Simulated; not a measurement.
# CsB5: what a guessed cell relaxes into, part 2 of 2

The task: take a trial cell of CsB5 to zero force and stress.

DFT PBE, scalar-relativistic, plane waves, PAW.

### Step 5. Full relaxation

The end of the coarse run is made exact in the group found at a tolerance of 0.06 Å and reduced to its primitive cell.

Contents of input.yaml:

```yaml
crystal:
  lattice:
    - [5.1294962771, 0.0, 0.0]
    - [-2.5647481385, 4.4422740846, 0.0]
    - [0.0, 0.0, 2.9012647085]
  atoms:
    - { symbol: Cs, position: [0.0, 0.0, 0.0] }
    - { symbol: B, position: [0.5, 0.0, 0.5] }
    - { symbol: B, position: [0.5, 0.5, 0.5] }
    - { symbol: B, position: [0.0, 0.5, 0.5] }
    - { symbol: B, position: [0.3333333333, 0.6666666667, 0.0] }
    - { symbol: B, position: [0.6666666667, 0.3333333333, 0.0] }
basis:
  ecutwfc: 420
kpoints:
  mp_grid: { grid: [9, 9, 14] }
hamiltonian:
  xc: pbe
scf:
  occupations: { method: gaussian, width: 0.1 }
output:
  forces: true
  stress: true
  eigenvalues: true
relax:
  adjacent_minimum: "off"
  f_tol: 0.01
  max_steps: 80
  cell: { stress_tol: 0.05 }
```

Run with:

```bash
$ dft run input.yaml --threads 1 --pin off --max-ram 2048MiB --backend cpu --events-out ev --progress --plain --runs-dir out
```

Output:

```text
Warning: RAYON_NUM_THREADS=1 ignored (pool sized by the plan → 1); use --threads N
Engine: dft, aarch64-unknown-linux-gnu
Pseudopotentials: kind: paw
Pseudopotential: Cs, paw, valence charge 9, recommended cutoff 420 eV (normal), Cs.paw
Pseudopotential: B, paw, valence charge 3, recommended cutoff 420 eV (normal), B.paw
Functional definition: PBE
  parameter kappa = 0.804
  parameter beta = 0.06672455060314922
  exchange = pbe_x(kappa = kappa, mu = beta*pi^2/3)
  correlation = pbe_c(beta = beta)
Crystal: 6 atoms, lattice volume = 66.110 Å³
Basis set: ecut = 420 eV, 1287 PW (Γ), exchange–correlation on 72×72×40 points (8 copies of the dense FFT grid, shifted against one another)
Bands: 18, of which v1, the nominal top of the filled ones, is band 12 counted from 1 (11 counted from 0)
Symmetry: 24 space group operations
Space group: P6/mmm (ITA 191), of the structure as read, at distance tolerance 4.0e-5 Å
k-points: 96 of 1134
Non-local potential: Cs, projectors of the file, l = 0: 3, l = 1: 2, l = 2: 2, l = 3: 2
Non-local potential: B, projectors of the file, l = 0: 2, l = 1: 2, l = 2: 1
PAW form: soft (Blöchl's): semilocal exchange-correlation on the pseudo side does not see the compensation charge
PAW one-centre angular grid: Cs, 194 points (default); XC on 64 Gauss nodes
PAW one-centre angular grid: B, 110 points (default); XC on 64 Gauss nodes
Initial density: superposition of atomic densities (neutral atoms: chi_scale 0, normalization atom), corrected by the library's trained network
Initial wavefunctions: pseudopotential atomic-orbital guess
Functional: x = pbe(κ = 0.804, μ = 0.2195149727645171), c = pbe(β = 0.06672455060314922)
SCF iter   1: F=—  HF=-6440.173023 eV  |F-HF|=—  |Δ(HF+E_count)|=         —  Δρ=5.92e-3  dr2=2.48e-2  ethr=1.77e-3  ⟨swp⟩=7.6  Hψ=10234  notcnv=0
preconditioner: auto → none  [metal: Δε(μ)=0.010 eV  Ē_g=10.008 eV  σ=0.100 eV  W_gap=0.05  n_scr=8 (ndim 8)  ℏωp=22.4 eV  f_vac=0.000  D(μ)=2.09/eV (n_scr^D=8)  sad-step TF]
SCF iter   2: F=—  HF=-6440.170488 eV  |F-HF|=—  |Δ(HF+E_count)|=   2.54e-3  Δρ=3.48e-3  dr2=8.99e-3  ethr=1.03e-4  ⟨swp⟩=1.1  Hψ=2504  notcnv=0
SCF iter   3: F=—  HF=-6440.168624 eV  |F-HF|=—  |Δ(HF+E_count)|=   1.86e-3  Δρ=6.79e-4  dr2=5.91e-4  ethr=3.75e-5  ⟨swp⟩=2.0  Hψ=2682  notcnv=0
SCF iter   4: F=—  HF=-6440.168464 eV  |F-HF|=—  |Δ(HF+E_count)|=   1.60e-4  Δρ=2.15e-4  dr2=2.42e-5  ethr=2.46e-6  ⟨swp⟩=2.7  Hψ=2807  notcnv=0
SCF iter   5: F=—  HF=-6440.168471 eV  |F-HF|=—  |Δ(HF+E_count)|=   7.36e-6  Δρ=6.01e-5  dr2=6.44e-6  ethr=1.01e-7  ⟨swp⟩=2.0  Hψ=2617  notcnv=0
SCF iter   6: F=—  HF=-6440.168469 eV  |F-HF|=—  |Δ(HF+E_count)|=   1.89e-6  Δρ=2.17e-5  dr2=7.10e-7  ethr=2.68e-8  ⟨swp⟩=2.6  Hψ=2796  notcnv=0
SCF iter   7: F=-6440.168469 eV  HF=-6440.168469 eV  |F-HF|=1.14e-8  |Δ(HF+E_count)|=   2.02e-7  Δρ=3.17e-6  dr2=1.41e-8  ethr=4.17e-10  ⟨swp⟩=7.0  Hψ=7442  notcnv=0
SCF 1 converged in 7 iterations: F = -6440.168469 eV  dr2 = 1.41e-8
relax step   1: F+E_penalty+E_count = -6440.16846887 eV  Δ(F+E_penalty+E_count) = +0.000e0 eV  max|allowed force component| = 2.660e-17 eV/Å  Δτ_max = 0.0000 Å  P = -0.248 GPa  Ω = 66.110 Å³  (7 SCF iters, dr2 threshold 1.00e-7 eV, accepted)
Crystal: 6 atoms, lattice volume = 66.465 Å³
Initial density: handed on by an earlier stage of this run
Initial wavefunctions: those handed on with the density
iter 1 solved again at ethr=1.07e-5 eV; its pass at ethr=3.10e-3 eV (dr2=2.56e-3 eV) is discarded
SCF iter   1: F=—  HF=-6440.164159 eV  |F-HF|=—  |Δ(HF+E_count)|=         —  Δρ=2.06e-3  dr2=2.68e-3  ethr=1.07e-5  ⟨swp⟩=2.0  Hψ=11657  notcnv=0
preconditioner: auto → none  [metal: Δε(μ)=0.008 eV  Ē_g=10.005 eV  σ=0.100 eV  W_gap=0.04  n_scr=8 (ndim 8)  ℏωp=22.3 eV  f_vac=0.000  D(μ)=1.48/eV (n_scr^D=6)]
SCF iter   2: F=—  HF=-6440.163536 eV  |F-HF|=—  |Δ(HF+E_count)|=   6.22e-4  Δρ=9.30e-4  dr2=3.05e-4  ethr=1.07e-5  ⟨swp⟩=2.8  Hψ=2885  notcnv=0
SCF iter   3: F=—  HF=-6440.163548 eV  |F-HF|=—  |Δ(HF+E_count)|=   1.11e-5  Δρ=2.27e-4  dr2=1.49e-5  ethr=1.27e-6  ⟨swp⟩=1.6  Hψ=2130  notcnv=0
iter 4 did not close the SCF: its close was put off for the readings that it lacked (scf_convergence_deferred on its scf_iter line)
SCF iter   4: F=-6440.163550 eV  HF=-6440.163550 eV  |F-HF|=6.39e-8  |Δ(HF+E_count)|=   2.75e-6  Δρ=1.45e-5  dr2=1.31e-7  ethr=6.20e-8  ⟨swp⟩=1.1  Hψ=1819  notcnv=0
iter 5 did not close the SCF: its close was put off for the readings that it lacked (scf_convergence_deferred on its scf_iter line)
SCF iter   5: F=-6440.163550 eV  HF=-6440.163550 eV  |F-HF|=7.28e-9  |Δ(HF+E_count)|=   1.78e-8  Δρ=3.54e-6  dr2=1.13e-8  ethr=5.47e-10  ⟨swp⟩=2.0  Hψ=2848  notcnv=0
SCF iter   6: F=-6440.163550 eV  HF=-6440.163550 eV  |F-HF|=4.37e-11  |Δ(HF+E_count)|=   2.78e-9  Δρ=6.81e-7  dr2=1.52e-10  ethr=4.69e-11  ⟨swp⟩=1.4  Hψ=4816  notcnv=0
SCF 2 converged in 6 iterations: F = -6440.163550 eV  dr2 = 1.52e-10
relax step   2: F+E_penalty+E_count = -6440.16355028 eV  Δ(F+E_penalty+E_count) = +4.919e-3 eV  max|allowed force component| = 1.696e-17 eV/Å  Δτ_max = 0.0000 Å  P = -0.318 GPa  Ω = 66.465 Å³  energy of the carried Pulay correction = -2.250e-4 eV  (6 SCF iters, dr2 threshold 6.00e-7 eV, rejected (line search))
Crystal: 6 atoms, lattice volume = 66.206 Å³
iter 1 solved again at ethr=4.14e-6 eV; its pass at ethr=3.10e-3 eV (dr2=9.94e-4 eV) is discarded
SCF iter   1: F=—  HF=-6440.173231 eV  |F-HF|=—  |Δ(HF+E_count)|=         —  Δρ=1.22e-3  dr2=9.75e-4  ethr=4.14e-6  ⟨swp⟩=1.6  Hψ=11350  notcnv=0
preconditioner: auto → none  [metal: Δε(μ)=0.017 eV  Ē_g=9.982 eV  σ=0.100 eV  W_gap=0.10  n_scr=8 (ndim 8)  ℏωp=22.4 eV  f_vac=0.000  D(μ)=1.71/eV (n_scr^D=6)]
SCF iter   2: F=—  HF=-6440.173004 eV  |F-HF|=—  |Δ(HF+E_count)|=   2.27e-4  Δρ=5.58e-4  dr2=1.09e-4  ethr=4.06e-6  ⟨swp⟩=2.7  Hψ=2922  notcnv=0
SCF iter   3: F=—  HF=-6440.173006 eV  |F-HF|=—  |Δ(HF+E_count)|=   1.79e-6  Δρ=1.40e-4  dr2=5.65e-6  ethr=4.52e-7  ⟨swp⟩=1.2  Hψ=1998  notcnv=0
SCF iter   4: F=—  HF=-6440.173011 eV  |F-HF|=—  |Δ(HF+E_count)|=   4.78e-6  Δρ=1.11e-5  dr2=9.38e-8  ethr=2.35e-8  ⟨swp⟩=1.5  Hψ=2291  notcnv=0
SCF iter   5: F=—  HF=-6440.173011 eV  |F-HF|=—  |Δ(HF+E_count)|=   2.17e-7  Δρ=2.21e-6  dr2=3.93e-9  ethr=3.91e-10  ⟨swp⟩=2.1  Hψ=2759  notcnv=0
SCF iter   6: F=—  HF=-6440.173011 eV  |F-HF|=—  |Δ(HF+E_count)|=  7.60e-10  Δρ=4.28e-7  dr2=6.70e-11  ethr=1.64e-11  ⟨swp⟩=2.3  Hψ=2640  notcnv=0
SCF iter   7: F=-6440.173011 eV  HF=-6440.173011 eV  |F-HF|=0.00e0  |Δ(HF+E_count)|=  2.91e-11  Δρ=5.18e-8  dr2=7.67e-13  ethr=1.00e-12  ⟨swp⟩=4.0  Hψ=5428  notcnv=0
SCF 3 converged in 7 iterations: F = -6440.173011 eV  dr2 = 7.67e-13
relax step   3: F+E_penalty+E_count = -6440.17301109 eV  Δ(F+E_penalty+E_count) = -4.542e-3 eV  max|allowed force component| = 2.776e-17 eV/Å  Δτ_max = 0.0000 Å  P = -0.247 GPa  Ω = 66.206 Å³  energy of the carried Pulay correction = -4.965e-5 eV  (7 SCF iters, accepted)
Crystal: 6 atoms, lattice volume = 66.124 Å³
iter 1 solved again at ethr=2.24e-8 eV; its pass at ethr=3.10e-3 eV (dr2=5.37e-6 eV) is discarded
SCF iter   1: F=—  HF=-6440.173169 eV  |F-HF|=—  |Δ(HF+E_count)|=         —  Δρ=6.62e-5  dr2=5.36e-6  ethr=2.24e-8  ⟨swp⟩=2.2  Hψ=10461  notcnv=0
preconditioner: auto → none  [metal: Δε(μ)=0.016 eV  Ē_g=9.995 eV  σ=0.100 eV  W_gap=0.09  n_scr=8 (ndim 8)  ℏωp=22.4 eV  f_vac=0.000  D(μ)=1.70/eV (n_scr^D=6)]
SCF iter   2: F=—  HF=-6440.173170 eV  |F-HF|=—  |Δ(HF+E_count)|=   1.93e-6  Δρ=2.00e-5  dr2=2.68e-7  ethr=2.23e-8  ⟨swp⟩=2.8  Hψ=2684  notcnv=0
iter 3 did not close the SCF: its close was put off for the readings that it lacked (scf_convergence_deferred on its scf_iter line)
SCF iter   3: F=-6440.173170 eV  HF=-6440.173170 eV  |F-HF|=5.01e-9  |Δ(HF+E_count)|=   1.04e-7  Δρ=5.42e-6  dr2=1.17e-8  ethr=1.12e-9  ⟨swp⟩=2.9  Hψ=2916  notcnv=0
iter 4 did not close the SCF: its close was put off for the readings that it lacked (scf_convergence_deferred on its scf_iter line)
SCF iter   4: F=-6440.173170 eV  HF=-6440.173170 eV  |F-HF|=1.19e-10  |Δ(HF+E_count)|=   3.65e-9  Δρ=8.13e-7  dr2=3.36e-10  ethr=4.89e-11  ⟨swp⟩=2.6  Hψ=2800  notcnv=0
iter 5 did not close the SCF: its close was put off for the readings that it lacked (scf_convergence_deferred on its scf_iter line)
SCF iter   5: F=-6440.173170 eV  HF=-6440.173170 eV  |F-HF|=3.64e-12  |Δ(HF+E_count)|=  2.73e-11  Δρ=1.44e-7  dr2=9.22e-12  ethr=1.40e-12  ⟨swp⟩=2.5  Hψ=2771  notcnv=0
SCF iter   6: F=-6440.173170 eV  HF=-6440.173170 eV  |F-HF|=9.09e-13  |Δ(HF+E_count)|=  9.09e-13  Δρ=2.90e-8  dr2=2.55e-13  ethr=1.00e-12  ⟨swp⟩=1.0  Hψ=3840  notcnv=0
SCF 4 converged in 6 iterations: F = -6440.173170 eV  dr2 = 2.55e-13
relax step   4: F+E_penalty+E_count = -6440.17317035 eV  Δ(F+E_penalty+E_count) = -1.593e-4 eV  max|allowed force component| = 7.710e-18 eV/Å  Δτ_max = 0.0000 Å  P = -0.103 GPa  Ω = 66.124 Å³  energy of the carried Pulay correction = +2.011e-5 eV  (6 SCF iters, dr2 threshold 1.91e-7 eV, accepted)
Crystal: 6 atoms, lattice volume = 66.065 Å³
iter 1 solved again at ethr=1.15e-8 eV; its pass at ethr=3.10e-3 eV (dr2=2.76e-6 eV) is discarded
SCF iter   1: F=—  HF=-6440.173236 eV  |F-HF|=—  |Δ(HF+E_count)|=         —  Δρ=4.72e-5  dr2=2.76e-6  ethr=1.15e-8  ⟨swp⟩=2.3  Hψ=10459  notcnv=0
preconditioner: auto → none  [metal: Δε(μ)=0.018 eV  Ē_g=9.999 eV  σ=0.100 eV  W_gap=0.10  n_scr=8 (ndim 8)  ℏωp=22.4 eV  f_vac=0.000  D(μ)=1.69/eV (n_scr^D=6)]
SCF iter   2: F=—  HF=-6440.173239 eV  |F-HF|=—  |Δ(HF+E_count)|=   2.77e-6  Δρ=1.43e-5  dr2=1.36e-7  ethr=1.15e-8  ⟨swp⟩=2.8  Hψ=2679  notcnv=0
iter 3 did not close the SCF: its close was put off for the readings that it lacked (scf_convergence_deferred on its scf_iter line)
SCF iter   3: F=-6440.173239 eV  HF=-6440.173239 eV  |F-HF|=2.55e-9  |Δ(HF+E_count)|=   5.25e-8  Δρ=3.91e-6  dr2=6.06e-9  ethr=5.67e-10  ⟨swp⟩=2.9  Hψ=2916  notcnv=0
iter 4 did not close the SCF: its close was put off for the readings that it lacked (scf_convergence_deferred on its scf_iter line)
SCF iter   4: F=-6440.173239 eV  HF=-6440.173239 eV  |F-HF|=6.28e-11  |Δ(HF+E_count)|=   1.83e-9  Δρ=5.81e-7  dr2=1.75e-10  ethr=2.53e-11  ⟨swp⟩=2.6  Hψ=2792  notcnv=0
iter 5 did not close the SCF: its close was put off for the readings that it lacked (scf_convergence_deferred on its scf_iter line)
SCF iter   5: F=-6440.173239 eV  HF=-6440.173239 eV  |F-HF|=9.09e-13  |Δ(HF+E_count)|=  1.73e-11  Δρ=1.04e-7  dr2=4.66e-12  ethr=1.00e-12  ⟨swp⟩=2.5  Hψ=2769  notcnv=0
SCF iter   6: F=-6440.173239 eV  HF=-6440.173239 eV  |F-HF|=9.09e-13  |Δ(HF+E_count)|=  3.64e-12  Δρ=2.06e-8  dr2=1.29e-13  ethr=1.00e-12  ⟨swp⟩=1.0  Hψ=3844  notcnv=0
SCF 5 converged in 6 iterations: F = -6440.173239 eV  dr2 = 1.29e-13
relax step   5: F+E_penalty+E_count = -6440.17323886 eV  Δ(F+E_penalty+E_count) = -6.851e-5 eV  max|allowed force component| = 4.664e-17 eV/Å  Δτ_max = 0.0000 Å  P = +0.000 GPa  Ω = 66.065 Å³  energy of the carried Pulay correction = +6.993e-5 eV  (6 SCF iters, dr2 threshold 3.18e-8 eV, accepted)
Initial wavefunctions: pseudopotential atomic-orbital guess (no wavefunctions were taken with the density)
iter 1 solved again at ethr=5.77e-7 eV; its pass at ethr=3.10e-3 eV (dr2=1.38e-4 eV) is discarded
SCF iter   1: F=—  HF=-6440.173197 eV  |F-HF|=—  |Δ(HF+E_count)|=         —  Δρ=1.58e-5  dr2=1.54e-8  ethr=5.77e-7  ⟨swp⟩=2.9  Hψ=14163  notcnv=0
eigensolver tolerance schedule: the retry pair's looser diagonalisation over-reported the residual by 9008.32 of it (diagonalisation noise at an unbounded share of the residual, at the tolerance the schedule requests for it); recorded, not acted on — ethr = c·dr2/N_el stays at c = 1.0e-1
preconditioner: auto → none  [metal: Δε(μ)=0.017 eV  Ē_g=9.999 eV  σ=0.100 eV  W_gap=0.10  n_scr=8 (ndim 8)  ℏωp=22.4 eV  f_vac=0.000  D(μ)=1.69/eV (n_scr^D=6)]
SCF iter   2: F=—  HF=-6440.173202 eV  |F-HF|=—  |Δ(HF+E_count)|=   4.94e-6  Δρ=8.06e-6  dr2=4.05e-9  ethr=6.40e-11  ⟨swp⟩=3.0  Hψ=3755  notcnv=0
SCF iter   3: F=—  HF=-6440.173202 eV  |F-HF|=—  |Δ(HF+E_count)|=   4.52e-8  Δρ=8.25e-7  dr2=3.11e-10  ethr=1.69e-11  ⟨swp⟩=2.0  Hψ=2785  notcnv=0
iter 4 did not close the SCF: its close was put off for the readings that it lacked (scf_convergence_deferred on its scf_iter line)
SCF iter   4: F=-6440.173202 eV  HF=-6440.173202 eV  |F-HF|=2.00e-11  |Δ(HF+E_count)|=  1.86e-10  Δρ=2.59e-7  dr2=1.90e-11  ethr=1.30e-12  ⟨swp⟩=2.7  Hψ=2918  notcnv=0
iter 5 did not close the SCF: its close was put off for the readings that it lacked (scf_convergence_deferred on its scf_iter line)
SCF iter   5: F=-6440.173202 eV  HF=-6440.173202 eV  |F-HF|=4.55e-12  |Δ(HF+E_count)|=  1.82e-11  Δρ=1.26e-7  dr2=4.16e-12  ethr=1.00e-12  ⟨swp⟩=1.0  Hψ=1728  notcnv=0
iter 6 did not close the SCF: its close was put off for the readings that it lacked (scf_convergence_deferred on its scf_iter line)
SCF iter   6: F=-6440.173202 eV  HF=-6440.173202 eV  |F-HF|=1.82e-12  |Δ(HF+E_count)|=  5.46e-12  Δρ=4.01e-8  dr2=4.25e-13  ethr=1.00e-12  ⟨swp⟩=1.0  Hψ=1728  notcnv=0
iter 7 did not close the SCF: its close was put off for the readings that it lacked (scf_convergence_deferred on its scf_iter line)
SCF iter   7: F=-6440.173202 eV  HF=-6440.173202 eV  |F-HF|=1.82e-12  |Δ(HF+E_count)|=    0.00e0  Δρ=7.41e-9  dr2=1.27e-14  ethr=1.00e-12  ⟨swp⟩=1.0  Hψ=1728  notcnv=0
SCF iter   8: F=-6440.173202 eV  HF=-6440.173202 eV  |F-HF|=1.82e-12  |Δ(HF+E_count)|=  9.09e-13  Δρ=2.02e-9  dr2=1.04e-15  ethr=1.00e-12  ⟨swp⟩=1.9  Hψ=3944  notcnv=0
SCF 6 converged in 8 iterations: F = -6440.173202 eV  dr2 = 1.04e-15
relax step   6: F+E_penalty+E_count = -6440.17320226 eV  Δ(F+E_penalty+E_count) = +3.660e-5 eV  max|allowed force component| = 3.547e-17 eV/Å  Δτ_max = 0.0000 Å  P = -0.001 GPa  Ω = 66.065 Å³  stress off target by 1.20e-2 GPa  SCF on the basis re-selected at this cell (its energy is not comparable with the rows above)  (8 SCF iters)
basis re-selected at this cell: Δ(F+E_penalty+E_count) = +3.660e-5 eV, ΔP = -0.001 GPa vs the last step (what re-selecting the basis moved, of the pressure what is left beyond the Pulay correction that the steps carried, after the strain that the cell walked since its last selection, with what the two solves' SCF thresholds leave and, on support functions, any second-order correction that the steps lacked; it is no measure of the basis error at this ecutwfc). This SCF's stress stands 1.20e-2 GPa from its target on what of the cell is left free (relax.cell.stress_tol is 5.00e-2 GPa) and its largest allowed force component is 3.55e-17 eV/Å (relax.f_tol is 1.00e-2 eV/Å): within both
SCF converged after 8 iterations
Free energy (F): -6440.173202 eV
Harris-Foulkes:  -6440.173202 eV  (|F-HF|=1.82e-12)
Internal energy: -6440.164732 eV  (E = F + TS)
E sigma→0 (E₀):  -6440.168967 eV
Entropy (-TS):   -0.008471 eV (-1.412 meV/atom)
Fermi energy:    10.281235 eV
--- Per-component energies (eV) ---
  E_band       = 79.266274
  E_kinetic    = 361.648658
  E_local      = -108.501180  (includes V_loc(G=0)·N_el)
  E_nonlocal   = 93.412652
  E_hartree    = 38.440578
  E_xc         = -330.093329
  E_vxc        = -311.355299  (∫ρ·V_xc dr)
  E_paw        = -5458.538403  (= ΣΔE_a)
  E_vpaw       = -32.819702  (= ΣTr[D̂ρ^β])
  E_aug_tail   = -0.000010  (compensation charges beyond the density's cutoff)
  E_ewald      = -1036.533696
  E_smearing   = -0.008471  (= −TS)
  E_closure    = 0.000000  (closes the sum)
  Σ components = -6440.173202   (vs F -6440.173202, Δ=0.00e0)
--- Forces (eV/Å), atoms counted from 1 ---
  atom   1  Cs     0.00000000     0.00000000     0.00000000
  atom   2  B      0.00000000     0.00000000     0.00000000
  atom   3  B      0.00000000     0.00000000     0.00000000
  atom   4  B      0.00000000     0.00000000     0.00000000
  atom   5  B      0.00000000     0.00000000     0.00000000
  atom   6  B     -0.00000000    -0.00000000     0.00000000
  max |Σ_I F_I| component: 9.25e-18 eV/Å
--- Stress (GPa, compression-positive) ---
        0.004894       0.000000       0.000000
       -0.000000       0.004894       0.000000
        0.000000       0.000000      -0.011954
  P = ⅓ Tr σ = -0.0007 GPa (-0.007 kbar)
--- Band table (eV; the first three rows and the last of 96) ---
  k-point 0: bands = ["-11.5971", "-1.6674", "0.5605", "0.5605", "1.8620", "3.1397", "3.1397", "5.9279", "9.6760", "9.6760", "9.8878", "13.6732", "14.1258", "14.6148", "14.6591", "14.6591", "14.7722", "14.7722"]
  k-point 1: bands = ["-11.5310", "-1.6013", "0.6343", "0.6343", "1.9305", "3.2112", "3.2112", "5.3317", "9.4432", "9.7032", "9.7032", "13.5382", "14.1406", "14.1406", "14.3795", "14.5883", "14.5883", "14.6668"]
  k-point 2: bands = ["-11.3376", "-1.4079", "0.8516", "0.8516", "2.1347", "3.4252", "3.4252", "3.9904", "8.3826", "9.7520", "9.7520", "12.2994", "13.0016", "13.0016", "14.0637", "14.0637", "14.8175", "15.9076"]
  k-point 95: bands = ["-9.7582", "-1.3375", "1.0999", "1.0999", "2.0584", "2.0584", "5.5772", "5.5772", "6.1574", "7.5530", "8.9769", "8.9769", "11.1571", "11.1571", "12.8332", "13.4949", "13.8335", "13.8335"]
--- Relaxed structure (5 steps of the walk, 4 accepted, 1 SCFs on fresh bases) ---
  F+E_penalty+E_count = -6440.17320226 eV   max|allowed force component| = 3.547e-17 eV/Å   (the final SCF, on the basis selected at the relaxed cell)
  cell:  # Å, volume = 66.0650 Å³
    - [5.146966495573034, -2.8965734018365607e-11, 0.0]
    - [-2.573483247761432, 4.457403737608097, 0.0]
    - [0.0, 0.0, 2.879641576948887]
  atoms:
    - { symbol: Cs, position: [-3.971564812494593e-36, -9.032207321074892e-37, 0.0] }
    - { symbol: B, position: [0.5, 4.0389678347315804e-28, 0.5] }
    - { symbol: B, position: [0.5, 0.5, 0.5] }
    - { symbol: B, position: [-2.7755575615628914e-17, 0.5, 0.5] }
    - { symbol: B, position: [0.3333333333333333, 0.6666666666666667, 0.0] }
    - { symbol: B, position: [0.6666666666666667, 0.3333333333333333, 0.0] }
```

Run time: 48 s. Hardware: 1 thread of Arm Neoverse V1, shared host; peak memory 0.4 GiB.

Relaxation path:

```
step  energy from step 1 (eV/cell)  largest force component (eV/Å)  pressure (GPa)  volume (Å³)
   1                        0.0000                          0.0000           -0.25        66.11
   2                        0.0049                          0.0000           -0.32        66.47
   3                       -0.0045                          0.0000           -0.25        66.21
   4                       -0.0047                          0.0000           -0.10        66.12
   5                       -0.0048                          0.0000            0.00        66.07
   6                       -0.0047                          0.0000            0.00        66.07
```

Step 1 is the start. Step 6 repeats the geometry before it on a plane-wave basis chosen anew for that cell, so its energy need not be comparable with the rows above. Step 2 was tried and not accepted.

|  | before | after | change |
| --- | --- | --- | --- |
| a (Å) | 5.129 | 5.147 | +0.3 % |
| b (Å) | 5.129 | 5.147 | +0.3 % |
| c (Å) | 2.901 | 2.880 | -0.7 % |
| volume (Å³/atom) | 11.02 | 11.01 | -0.1 % |
| shortest distance (Å) | 2.073 | 2.069 | -0.2 % |
| space group (0.01 Å) | P6/mmm | P6/mmm | same |

Forces and stress were held to the start's 24 operations: a distortion of lower symmetry was not tested.

### Step 6. Outcome

The summary covers parts 1 to 2. Changes of volume or cell count from the first structure of part 1.

```
                              quantity                                                                       value
symmetry at the end (tolerance 0.05 Å)                                                space group P6/mmm (No. 191)
                     conventional cell  a = 5.147 Å, b = 5.147 Å, c = 2.880 Å, α = 90.00°, β = 90.00°, γ = 120.00°
                                volume                                                               11.01 Å³/atom
              energy over the elements                                                               +1.69 eV/atom
                       gap on the mesh                                                                none (metal)
```

**Reading.** The space group P6/mmm (No. 191) is kept, and the volume per atom shrinks by 32.2 % from the first guess. The formation energy is positive, so the separate elements lie lower. No finished test with a distortion of lower symmetry is shown, so the end may be a saddle point.
